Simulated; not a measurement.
# CH3F2Si (SMILES C[Si](F)F): U-r2SCAN/6-311+G(d,p)

Aim: the energy change on altering one bond length of CH3F2Si at U-r2SCAN/6-311+G**, from 2 runs. 

The calculation is run with an electronic-structure code.

34 further runs of the same task are left out: 34 set aside as unsound or not needed. Runs told in other sessions of the task aren't counted.

**1. Starting point**

CH3F2Si: 7 atoms, total charge 0, spin state doublet. SMILES: `C[Si](F)F`. The coordinates come from a PBE0-D4/def2-TZVP relaxation.

Bond lengths: C1–Si2 1.860 Å, Si2–F3 1.598 Å, Si2–F4 1.598 Å, C1–H5 1.091 Å, C1–H6 1.091 Å, C1–H7 1.094 Å. Angles: C1–Si2–F3 108.7°, C1–Si2–F4 108.7°, F3–Si2–F4 106.1°, Si2–C1–H5 110.5°, Si2–C1–H6 110.5°, Si2–C1–H7 108.7°, H5–C1–H6 109.0°, H5–C1–H7 109.0°, H6–C1–H7 109.0°.

**2. A single-point energy at U-r2SCAN/6-311+G(d,p)**

input.yaml reads:

```yaml
crystal:
  periodic: [false, false, false]
  atoms:
    - {symbol: C, position_ang: [-0.274200, 0.729000, -0.218000]}
    - {symbol: Si, position_ang: [0.785100, -0.790400, -0.045500]}
    - {symbol: F, position_ang: [1.077400, -1.037600, 1.505800]}
    - {symbol: F, position_ang: [-0.050900, -2.056800, -0.546000]}
    - {symbol: H, position_ang: [-0.539200, 0.893800, -1.263500]}
    - {symbol: H, position_ang: [0.252700, 1.607700, 0.157300]}
    - {symbol: H, position_ang: [-1.189800, 0.586300, 0.364200]}
basis:
  gaussian:
    orbitals: 6-311+G_st__st_-spherical.json
magnetization:
  spin_polarized: true
  initial_magnetization: 1
hamiltonian:
  xc: r2scan
accuracy: high
output: {orbitals: {seedname: orbitals}}
```

The basis set 6-311+G** is read from a file made from the Basis Set Exchange's data (not shown).

Launch:

```bash
$ dft run input.yaml --threads 1 --pin off --max-ram 3480MiB --events-out events.jsonl --progress --plain --runs-dir runs
```

The program printed:

```text
Warning: RAYON_NUM_THREADS=1 ignored (pool sized by the plan → 1); use --threads N
Functional definition: r2SCAN
  name "r2SCAN"
  parameter k0 = 0.174
  parameter k1 = 0.065
  parameter a1 = 4.9479
  exchange = r2scan_x(k0 = k0, k1 = k1, a1 = a1)
  correlation = r2scan_c
2125 factors; integrals over basis functions are off by at most 5.8e-9 eV
mean field evaluation 1: about -14388.3568 eV, gradient 5.1e1 eV
mean field evaluation 2: about -14376.3016 eV, gradient 7.3e1 eV
mean field evaluation 4: about -14398.0585 eV, gradient 5.2e0 eV
mean field evaluation 8: about -14398.1644 eV, gradient 4.2e-2 eV
mean field evaluation 16: about -14398.1644 eV, gradient 6.1e-5 eV
mean field -14398.16444937 eV, -529.1227840879 hartree, gradient 6.5e-8 eV, S^2 0.752118; 0 other end points of the search recorded, 0 dependent functions left out
reference -14398.16445810 eV, -529.1227844088 hartree; 21, 20 occupied and 93, 94 virtual orbitals, 2125 factors
Total energy: -14398.16445810 eV, -529.1227844088 hartree
```

Wall time 26 s (1 thread of Arm Neoverse V1, shared host); peak memory 0.5 GiB.

**3. The distorted shape**

molecule.yaml reads:

```yaml
crystal:
  periodic: [false, false, false]
  atoms:
    - {symbol: C, position_ang: [-0.433116, 0.956941, -0.243878]}
    - {symbol: Si, position_ang: [0.785100, -0.790400, -0.045500]}
    - {symbol: F, position_ang: [1.077400, -1.037600, 1.505800]}
    - {symbol: F, position_ang: [-0.050900, -2.056800, -0.546000]}
    - {symbol: H, position_ang: [-0.698116, 1.121741, -1.289378]}
    - {symbol: H, position_ang: [0.093784, 1.835641, 0.131422]}
    - {symbol: H, position_ang: [-1.348716, 0.814241, 0.338322]}
basis:
  gaussian: {orbitals: 6-311+G_st__st_-spherical.json}
magnetization: {spin_polarized: true, initial_magnetization: 1}
hamiltonian: {xc: {name: r2SCAN}}
accuracy: high
output: {orbitals: {seedname: orbitals}}
```

The basis set 6-311+G** is read from a file made from the Basis Set Exchange's data (not shown).

Launch:

```bash
$ dft run molecule.yaml --threads 1 --pin off --max-ram 3480MiB --events-out events.jsonl --progress --plain --runs-dir runs
```

The program printed, shortened:

```text
Warning: RAYON_NUM_THREADS=1 ignored (pool sized by the plan → 1); use --threads N
[... 7 set-up lines as earlier in the session ...]
2121 factors; integrals over basis functions are off by at most 5.6e-9 eV
mean field evaluation 1: about -14387.1600 eV, gradient 5.1e1 eV
mean field evaluation 2: about -14370.1199 eV, gradient 7.7e1 eV
mean field evaluation 4: about -14397.6012 eV, gradient 5.6e0 eV
mean field evaluation 8: about -14397.7257 eV, gradient 8.8e-2 eV
mean field evaluation 16: about -14397.7258 eV, gradient 1.6e-4 eV
mean field -14397.72579805 eV, -529.1066639491 hartree, gradient 6.7e-8 eV, S^2 0.754501; 0 other end points of the search recorded, 0 dependent functions left out
reference -14397.72580658 eV, -529.1066642629 hartree; 21, 20 occupied and 93, 94 virtual orbitals, 2121 factors
Total energy: -14397.72580658 eV, -529.1066642629 hartree
```

Wall time 28 s (1 thread of Arm Neoverse V1, shared host); peak memory 0.49 GiB.

**4. Outcome**

Level: U-r2SCAN/6-311+G**.

| quantity | value |
| --- | --- |
| first shape: total energy | -529.12278 Eh |
| first shape: HOMO energy (highest over α and β) | -5.79 eV |
| first shape: LUMO energy (lowest over α and β) | -3.09 eV |
| first shape: ⟨S²⟩ | 0.752 |
| distorted shape: total energy | -529.10666 Eh |
| distorted shape: HOMO energy (highest over α and β) | -5.94 eV |
| distorted shape: LUMO energy (lowest over α and β) | -3.45 eV |
| distorted shape: ⟨S²⟩ | 0.755 |
| energy change with the C1–Si2 bond stretched from 1.860 to 2.139 Å | 0.439 eV |

With the C1–Si2 bond stretched from 1.860 to 2.139 Å the energy rises by 0.44 eV (42.3 kJ/mol). The first shape isn't relaxed at this level, so the change isn't measured from a minimum.
